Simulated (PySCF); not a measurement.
**C4H2NO2S−: runs on many settings**

Which settings matter for C4H2NO2S− (`O=C([O-])c1cncs1`), and how do bad ones show?

Programs: PySCF 2.14.0, with density-fitted response routines of our own. Each step states its level of theory. These are calculated values for one molecule, in the gas phase or a continuum, unless marked as measured. Atoms count from 0, in the outputs and in this text.

1 further run of the same task is left out (it didn't finish).

## 1. The starting structure

10 atoms, charge -1, multiplicity 1; geometry from: GFN2-xTB.

Bonds of the start (Å): O0–C1 1.23, C1–O2 1.23, C1–C3 1.56, C3–C4 1.36, C4–N5 1.36, N5–C6 1.29, C6–S7 1.74, S7–C3 1.73, C4–H8 1.07, C6–H9 1.07.

## 2. Indirect couplings: KT3/6-31G*

Job settings and geometry (Å):

```
{"job": {"kind": "j", "xc": "KT3", "basis": "6-31G*", "grid": 4}, "charge": -1, "multiplicity": 1}
O     -2.547097     0.833236     0.378015
C     -2.000011    -0.210035     0.008339
O     -2.467552    -1.297801    -0.334816
C     -0.446683    -0.116757    -0.023524
C      0.361157     0.932858     0.296565
N      1.700389     0.733489     0.175043
C      1.940871    -0.461092    -0.236486
S      0.540204    -1.451385    -0.511907
H     -0.001185     1.887659     0.632236
H      2.928789    -0.845517    -0.405992
```

Method: KT3/6-31G* indirect spin-spin coupling, non-relativistic, gas phase.

Launch:

```bash
OMP_NUM_THREADS=1 python probes_run.py task.json out
```

One launch serves the whole session: the jobs run in the order shown.

Output:

```text
coarse grid: 10448 points
cycle   1  E = -765.0022368067  dE =  1.594e+00  |g| = 1.228e+00  |ddm| = 3.919e+00
cycle   2  E = -757.2279845139  dE =  7.774e+00  |g| = 4.362e+00  |ddm| = 1.358e+01
cycle   3  E = -764.9849487406  dE = -7.757e+00  |g| = 1.033e+00  |ddm| = 1.352e+01
cycle   4  E = -765.2629106984  dE = -2.780e-01  |g| = 4.450e-01  |ddm| = 1.754e+00
cycle   5  E = -765.2707304801  dE = -7.820e-03  |g| = 4.005e-01  |ddm| = 9.549e-01
cycle   6  E = -765.3167832146  dE = -4.605e-02  |g| = 8.314e-02  |ddm| = 5.438e-01
cycle   7  E = -765.3182879486  dE = -1.505e-03  |g| = 4.473e-02  |ddm| = 1.191e-01
cycle   8  E = -765.3186747991  dE = -3.869e-04  |g| = 1.930e-02  |ddm| = 5.895e-02
cycle   9  E = -765.3187479681  dE = -7.317e-05  |g| = 6.568e-03  |ddm| = 2.584e-02
cycle  10  E = -765.3187583110  dE = -1.034e-05  |g| = 2.043e-03  |ddm| = 9.177e-03
cycle  11  E = -765.3187593566  dE = -1.046e-06  |g| = 4.747e-04  |ddm| = 2.685e-03
final grid: 258936 points
cycle  12  E = -765.1763132155  dE = -9.122e-05  |g| = 1.652e-02  |ddm| = 5.344e-02
cycle  13  E = -765.1761627106  dE =  1.505e-04  |g| = 3.194e-02  |ddm| = 5.339e-02
cycle  14  E = -765.1763626975  dE = -2.000e-04  |g| = 3.290e-03  |ddm| = 3.727e-02
cycle  15  E = -765.1763652177  dE = -2.520e-06  |g| = 1.138e-03  |ddm| = 4.740e-03
cycle  16  E = -765.1763655573  dE = -3.397e-07  |g| = 2.561e-04  |ddm| = 1.446e-03
cycle  17  E = -765.1763655688  dE = -1.147e-08  |g| = 1.308e-04  |ddm| = 3.976e-04
cycle  18  E = -765.1763655727  dE = -3.893e-09  |g| = 5.086e-05  |ddm| = 1.893e-04
cycle  19  E = -765.1763655733  dE = -5.543e-10  |g| = 1.448e-05  |ddm| = 5.898e-05
converged SCF energy = -765.1763655733

Indirect spin-spin couplings (Hz)
  i      j    bonds     total        FC       PSO       DSO        SD
  0 O    1 C    1     11.858     4.266     7.746    -0.155         -
  0 O    3 C    2    -12.071   -10.711    -1.341    -0.019         -
  0 O    4 C    3     -0.088    -0.244     0.176    -0.020         -
  0 O    6 C    4     -1.187    -0.540    -0.686     0.039         -
  0 O    8 H    4     -0.158    -0.078     0.068    -0.148         -
  0 O    9 H    5     -0.300    -0.208    -0.265     0.173         -
  1 C    2 O    1     11.483     3.759     7.880    -0.157         -
  1 C    3 C    1     46.479    47.011    -0.947     0.415         -
  1 C    4 C    2      0.998     0.951    -0.009     0.056         -
  1 C    5 N    3     -0.124    -0.086    -0.013     0.018    -0.044
  1 C    6 C    3      1.003     1.016     0.036    -0.050         -
  1 C    7 S    2      1.314     1.355    -0.054     0.012         -
  1 C    8 H    3      0.776     0.807    -0.131     0.100         -
  1 C    9 H    4      0.265     0.432     0.144    -0.311         -
  2 O    3 C    2     -9.555    -8.791    -0.747    -0.018         -
  2 O    4 C    3     -1.778    -0.710    -1.111     0.043         -
  2 O    6 C    4     -0.162    -0.017    -0.186     0.041         -
  3 C    4 C    1     62.305    68.368    -6.394     0.331         -
  3 C    5 N    2      2.780     2.379     0.143    -0.003     0.261
  3 C    6 C    2      8.816     9.558    -0.792     0.050         -
  3 C    7 S    1    -15.869   -10.848    -5.082     0.061         -
  3 C    8 H    2     12.837    14.038    -1.026    -0.174         -
  3 C    9 H    3     -2.310    -1.785    -0.018    -0.507         -
  4 C    5 N    1     -3.722    -6.339     2.994    -0.113    -0.264
  4 C    6 C    2     -6.455    -6.632     0.176     0.001         -
  4 C    7 S    2      2.592     2.634    -0.041    -0.000         -
  4 C    8 H    1    187.676   186.652    -0.171     1.195         -
  4 C    9 H    3     12.189    12.570     0.234    -0.615         -
  5 N    6 C    1     -6.081    -9.533     4.400    -0.104    -0.844
  5 N    7 S    2      1.960    -0.132     2.189     0.005    -0.102
  5 N    8 H    2    -10.379   -11.009     0.541     0.101    -0.011
  5 N    9 H    2     -8.791    -9.623     0.656     0.171     0.004
  6 C    7 S    1    -14.395    -9.251    -5.195     0.052         -
  6 C    8 H    3     17.131    17.342     0.400    -0.610         -
  6 C    9 H    1    197.327   196.292    -0.145     1.180         -
  7 S    8 H    3      1.036     1.332    -0.147    -0.148         -
  7 S    9 H    2      9.152    10.346    -1.119    -0.076         -
  8 H    9 H    4     -0.155     0.783     1.272    -2.211         -
```

It took 24 s on 1 thread of Arm Neoverse V2, shared host.

This basis has no tight s functions, so the Fermi-contact terms are rough.

A choice of the couplings up to four bonds, sorted by the number of bonds, with means over like pairs; isotopes 13C, 1H, 15N, 17O, 33S:

```
 pair  bonds  J (Hz)  Fermi contact (Hz)  dihedral (°)
C6–H9      1   197.3               196.3             –
C4–H8      1   187.7               186.7             –
C3–C4      1    62.3                68.4             –
C1–C3      1    46.5                47.0             –
C3–S7      1   -15.9               -10.8             –
C6–S7      1   -14.4                -9.3             –
O0–C1      1    11.7                 4.0             –
N5–C6      1    -6.1                -9.5             –
C4–N5      1    -3.7                -6.3             –
C3–H8      2    12.8                14.0             –
O0–C3      2   -10.8                -9.8             –
N5–H8      2   -10.4               -11.0             –
S7–H9      2     9.2                10.3             –
C3–C6      2     8.8                 9.6             –
N5–H9      2    -8.8                -9.6             –
C4–C6      2    -6.5                -6.6             –
C3–N5      2     2.8                 2.4             –
C4–S7      2     2.6                 2.6             –
C6–H8      3    17.1                17.3          -180
C4–H9      3    12.2                12.6           180
C3–H9      3    -2.3                -1.8          -180
S7–H8      3     1.0                 1.3          -180
C1–C6      3     1.0                 1.0           180
```

The spin-dipole term was solved for some atoms only; pairs without it lack that part.

The response was solved for the nuclei of C, H, N alone, so couplings that need other nuclei can be missing.

Quadrupole couplings from the field gradients of the same density:

```
atom  isotope  eQq/h (MHz)     η
  S7      33S        -22.0  0.59
  O2      17O        7.850  0.50
  O0      17O        7.706  0.55
  N5      14N       -3.941  0.13
```

## 3. Excited states and response: X3LYP/Sadlej pVTZ

Settings changed since step 2:

```diff
@@ -1,2 +1,2 @@
-{"job": {"kind": "j", "xc": "KT3", "basis": "6-31G*", "grid": 4}, "charge": -1, "multiplicity": 1}
+{"job": {"kind": "uv", "xc": "X3LYP", "basis": "Sadlej pVTZ", "nstates": 6, "ntriplets": 5, "tda": false, "scf": {"max_cycle": 90}}, "charge": -1, "multiplicity": 5}
 O     -2.547097     0.833236     0.378015
```

Method: X3LYP/Sadlej pVTZ.

Output:

```text
NotImplementedError: this response code serves closed shells only; the SCF ended at -756.71188716 Eh with <S^2> = 6.0317
```

Wall time 2.6 min (1 thread of Arm Neoverse V2, shared host); peak memory 0.78 GiB.

**What went wrong.** The input makes an open shell, and this response code serves closed shells alone. The remedy is to restore the closed-shell charge and spin, or use an unrestricted response code.

## 4. Indirect couplings: OPBE/cc-pVDZ

Job settings and geometry (Å):

```
{"job": {"kind": "j", "xc": "OPBE", "basis": "cc-pVDZ", "scf": {"max_cycle": 74}}, "charge": -1, "multiplicity": 1}
O     -2.547097     0.833236     0.378015
C     -2.273554     0.311600     0.193177
O     -2.467552    -1.297801    -0.334816
C     -0.446683    -0.116757    -0.023524
C      0.361157     0.932858     0.296565
N      1.700389     0.733489     0.175043
C      1.940871    -0.461092    -0.236486
S      0.540204    -1.451385    -0.511907
H     -0.001185     1.887659     0.632236
H      2.928789    -0.845517    -0.405992
```

Level: OPBE/cc-pVDZ indirect spin-spin coupling, non-relativistic, gas phase.

Output:

```text
final grid: 100736 points
cycle   1  E = -753.5246145218  dE =  4.197e+00  |g| = 1.592e+00  |ddm| = 9.669e+00
cycle   2  E = -743.8988885953  dE =  9.626e+00  |g| = 3.969e+00  |ddm| = 1.381e+01
cycle   3  E = -753.2401619280  dE = -9.341e+00  |g| = 1.645e+00  |ddm| = 1.338e+01
cycle   4  E = -753.9965886749  dE = -7.564e-01  |g| = 3.985e-01  |ddm| = 2.829e+00
cycle   5  E = -753.8764475061  dE =  1.201e-01  |g| = 7.715e-01  |ddm| = 1.921e+00
cycle   6  E = -754.0382997249  dE = -1.619e-01  |g| = 1.687e-01  |ddm| = 1.188e+00
cycle   7  E = -754.0462042035  dE = -7.904e-03  |g| = 6.645e-02  |ddm| = 3.824e-01
cycle   8  E = -754.0464833530  dE = -2.791e-04  |g| = 5.733e-02  |ddm| = 1.600e-01
cycle   9  E = -754.0471986509  dE = -7.153e-04  |g| = 1.946e-02  |ddm| = 9.236e-02
cycle  10  E = -754.0473019889  dE = -1.033e-04  |g| = 4.308e-03  |ddm| = 3.572e-02
cycle  11  E = -754.0473069190  dE = -4.930e-06  |g| = 1.191e-03  |ddm| = 8.981e-03
cycle  12  E = -754.0473072880  dE = -3.690e-07  |g| = 1.766e-04  |ddm| = 1.919e-03
cycle  13  E = -754.0473072935  dE = -5.539e-09  |g| = 8.572e-05  |ddm| = 3.915e-04
cycle  14  E = -754.0473072951  dE = -1.592e-09  |g| = 2.537e-05  |ddm| = 1.511e-04
cycle  15  E = -754.0473072953  dE = -1.505e-10  |g| = 5.028e-06  |ddm| = 4.673e-05
converged SCF energy = -754.0473072953

Indirect spin-spin couplings (Hz)
  i      j    bonds     total        FC       PSO       DSO        SD
  0 O    1 C    1   -202.196  -219.389    18.110    -0.917         -
  0 O    3 C    2    -39.345   -39.210    -0.209     0.075         -
  0 O    4 C    3      1.410     1.527    -0.123     0.006         -
  0 O    6 C    4      1.186     1.257    -0.128     0.056         -
  0 O    8 H    4     -0.221    -0.202     0.141    -0.160         -
  0 O    9 H    5      0.351     0.279    -0.148     0.220         -
  1 C    2 O    1      8.691     8.655     0.310    -0.274         -
  1 C    3 C    1    -81.727   -82.276     0.044     0.505         -
  1 C    4 C    2      3.324     3.298    -0.108     0.134         -
  1 C    5 N    3      1.424     1.319     0.089     0.002     0.015
  1 C    6 C    3     -3.838    -3.815    -0.022    -0.001         -
  1 C    7 S    2     -4.882    -4.833    -0.077     0.029         -
  1 C    8 H    3     -0.668    -0.650    -0.193     0.175         -
  1 C    9 H    4     -0.742    -0.634     0.050    -0.158         -
  2 O    3 C    2    -54.914   -42.562   -12.285    -0.067         -
  2 O    4 C    3     -9.482    -5.086    -4.421     0.025         -
  2 O    5 N    4     -3.360     0.228    -2.569    -0.014    -1.004
  2 O    6 C    4     -1.463    -0.919    -0.579     0.035         -
  2 O    8 H    4     -1.023     0.155    -1.318     0.139         -
  2 O    9 H    5     -0.327    -0.089    -0.393     0.156         -
  3 C    4 C    1     25.124    33.049    -8.237     0.311         -
  3 C    5 N    2      0.996     3.206    -1.619     0.002    -0.593
  3 C    6 C    2      6.617     8.302    -1.724     0.039         -
  3 C    7 S    1    -36.096   -31.413    -4.740     0.057         -
  3 C    8 H    2     22.295    24.250    -1.734    -0.221         -
  3 C    9 H    3     -2.820    -1.973    -0.314    -0.534         -
  4 C    5 N    1     -4.245    -6.910     2.963    -0.114    -0.184
  4 C    6 C    2     -0.454    -0.684     0.227     0.004         -
  4 C    7 S    2     -0.678    -0.669    -0.008    -0.000         -
  4 C    8 H    1    150.374   149.078     0.048     1.248         -
  4 C    9 H    3     11.584    11.975     0.225    -0.616         -
  5 N    6 C    1    -10.095   -13.472     4.343    -0.106    -0.860
  5 N    7 S    2      2.207    -0.124     2.411     0.005    -0.086
  5 N    8 H    2     -9.504   -10.060     0.492     0.098    -0.034
  5 N    9 H    2     -9.436   -10.141     0.617     0.172    -0.084
  6 C    7 S    1    -19.535   -14.679    -4.909     0.052         -
  6 C    8 H    3      9.996    10.291     0.312    -0.607         -
  6 C    9 H    1    158.064   156.998    -0.120     1.186         -
  7 S    8 H    3      2.443     2.664    -0.073    -0.147         -
  7 S    9 H    2      6.383     7.475    -1.014    -0.078         -
  8 H    9 H    4     -0.806     0.008     1.398    -2.212         -
```

Run time: 18 s. Hardware: 1 thread of Arm Neoverse V2, shared host.

A normal end doesn't make this result sound: one atom of the first bond was moved so that the bond is 0.5 times as long. Its HOMO lies at 3.17 eV, against 0.17 eV in step 2 (KT3/6-31G*), a different level, so the two don't compare directly.

[end of part 1 of 2]
